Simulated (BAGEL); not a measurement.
**ZnCl2 (SMILES [Cl][Zn][Cl]): HF/6-31G(d) (density fitting with qzvpp-jkfit, spherical functions)**

What is the energy change on altering one bond length of ZnCl2 at HF/6-31G* (density fitting with qzvpp-jkfit, spherical functions)? 

Program for the calculation: BAGEL 1.2.2.

2 further runs of the same task are left out: 2 that didn't finish.

## (1) Starting point

ZnCl2 has 3 atoms, charge 0, and is taken as a singlet. SMILES: `[Cl][Zn][Cl]`. The shape comes from GFN2-xTB, which is rough for such elements, and wasn't checked as a minimum.

Bond lengths: Zn1–Cl2 2.145 Å, Zn1–Cl3 2.146 Å. Angles: Cl2–Zn1–Cl3 178.1°.

## (2) The energy at HF/6-31G(d) (density fitting with qzvpp-jkfit, spherical functions)

Input file hf.json:

```json
{ "bagel": [

{
  "title": "molecule",
  "basis": "6-31gs.json",
  "df_basis": "qzvpp-jkfit",
  "angstrom": true,
  "geometry": [
    { "atom": "Zn", "xyz": [   -0.020200,   -0.011640,    0.000100 ] },
    { "atom": "Cl", "xyz": [   -0.007360,   -0.015790,    2.144600 ] },
    { "atom": "Cl", "xyz": [    0.027560,    0.027430,   -2.144700 ] }
  ]
},
{ "title": "hf" },
{ "title": "print", "file": "orbitals.molden", "orbitals": true }

]}
```

The basis set 6-31G* is read from a file made from the Basis Set Exchange's data (not shown).

Command:

```bash
BAGEL_NUM_THREADS=1 BAGEL hf.json > hf.out
```

What it wrote:

```text
* using 1 threads per process

  ===============================================================
  ===============================================================

  *** Geometry ***

  { "atom" : "Zn", "xyz" : [     -0.038172,     -0.021996,      0.000189 ] },
  { "atom" : "Cl", "xyz" : [     -0.013908,     -0.029839,      4.052707 ] },
  { "atom" : "Cl", "xyz" : [      0.052081,      0.051835,     -4.052896 ] },

  Number of auxiliary basis functions:      520

  Since a DF basis is specified, we compute 2- and 3-index integrals:
    o Being stored without compression. Storage requirement is 0.020 GB

  Number of basis functions:       70
  Number of electrons      :       64

    * METHOD: MOLECULE                             0.25

  *** RHF ***

  === Nuclear Repulsion ===
   287.2746115609

      * DIIS with orbital gradients will be used.

  === RHF iteration (6-31gs.json) ===
      0      -2696.51386549          0.00822580           0.08
      1      -2696.56528685          0.00304019           0.07
      2      -2696.57206038          0.00065431           0.08
      3      -2696.57234784          0.00032557           0.08
      4      -2696.57240916          0.00005084           0.09
      5      -2696.57241197          0.00001034           0.09
      6      -2696.57241209          0.00000339           0.09
      7      -2696.57241211          0.00000048           0.09
      8      -2696.57241211          0.00000012           0.09
      9      -2696.57241211          0.00000004           0.09
     10      -2696.57241211          0.00000002           0.09
     11      -2696.57241211          0.00000000           0.09
    * SCF iteration converged.

    * Permanent dipole moment:
           (    0.057207,     0.032970,    -0.001191) a.u.

    * METHOD: HF                                   1.20

    * METHOD: PRINT                                0.01

  ===============================================================
```

It took 1.6 s on 1 thread of Arm Neoverse V2, shared host; peak memory 0.11 GiB.

## (3) The distorted shape at the same level

Input file calc.json:

```json
{ "bagel" : [

{
  "title" : "molecule",
  "basis" : "6-31gs.json",
  "df_basis" : "qzvpp-jkfit",
  "angstrom" : true,
  "geometry" : [
    { "atom" : "Zn", "xyz" : [      -0.034528,      -0.023361,       0.643546 ] },
    { "atom" : "Cl", "xyz" : [      -0.021688,      -0.027511,       2.788046 ] },
    { "atom" : "Cl", "xyz" : [       0.027560,       0.027430,      -2.144700 ] }
  ]
},

{ "title" : "hf", "charge" : 0 },

{ "title" : "print", "file" : "orbitals.molden", "orbitals" : true }

]}
```

The basis set 6-31G* is read from a file made from the Basis Set Exchange's data (not shown).

Command:

```bash
BAGEL_NUM_THREADS=1 BAGEL calc.json > calc.out
```

What it wrote:

```text
* using 1 threads per process

  ===============================================================
  ===============================================================

  *** Geometry ***

  { "atom" : "Zn", "xyz" : [     -0.065248,     -0.044146,      1.216126 ] },
  { "atom" : "Cl", "xyz" : [     -0.040984,     -0.051988,      5.268643 ] },
  { "atom" : "Cl", "xyz" : [      0.052081,      0.051835,     -4.052896 ] },

  Number of auxiliary basis functions:      520

  Since a DF basis is specified, we compute 2- and 3-index integrals:
    o Being stored without compression. Storage requirement is 0.020 GB

  Number of basis functions:       70
  Number of electrons      :       64

    * METHOD: MOLECULE                             0.26

  *** RHF ***

  === Nuclear Repulsion ===
   253.5973352352

      * DIIS with orbital gradients will be used.

  === RHF iteration (6-31gs.json) ===
      0      -2696.43461899          0.00924886           0.09
      1      -2696.50290620          0.00371945           0.09
      2      -2696.51570923          0.00072743           0.09
      3      -2696.51617980          0.00034537           0.09
      4      -2696.51626340          0.00007900           0.09
      5      -2696.51627251          0.00002738           0.09
      6      -2696.51627392          0.00001010           0.09
      7      -2696.51627413          0.00000214           0.09
      8      -2696.51627413          0.00000063           0.08
      9      -2696.51627413          0.00000027           0.08
     10      -2696.51627413          0.00000011           0.08
     11      -2696.51627413          0.00000003           0.08
     12      -2696.51627413          0.00000001           0.08
    * SCF iteration converged.

    * Permanent dipole moment:
           (    0.081374,     0.053196,    -1.171207) a.u.

    * METHOD: HF                                   1.32

    * METHOD: PRINT                                0.01

  ===============================================================
```

Wall time 1.8 s (1 thread of Arm Neoverse V2, shared host); peak memory 0.11 GiB.

## (4) Results

Level: HF/6-31G* (density fitting with qzvpp-jkfit, spherical functions).

| quantity | value |
| --- | --- |
| first shape: total energy | -2696.57241 Eh |
| first shape: dipole moment | 0.17 D |
| first shape: HOMO energy | -12.35 eV |
| first shape: LUMO energy | 0.84 eV |
| first shape: HOMO–LUMO gap | 13.19 eV |
| distorted shape: total energy | -2696.51627 Eh |
| distorted shape: dipole moment | 2.99 D |
| distorted shape: HOMO energy | -11.22 eV |
| distorted shape: LUMO energy | -0.83 eV |
| distorted shape: HOMO–LUMO gap | 10.39 eV |
| energy change with the Zn1–Cl3 bond stretched from 2.146 to 2.789 Å | 1.528 eV |

With the Zn1–Cl3 bond stretched from 2.146 to 2.789 Å the energy rises by 1.53 eV (147 kJ/mol). The first shape isn't relaxed at this level, so the change isn't measured from a minimum.
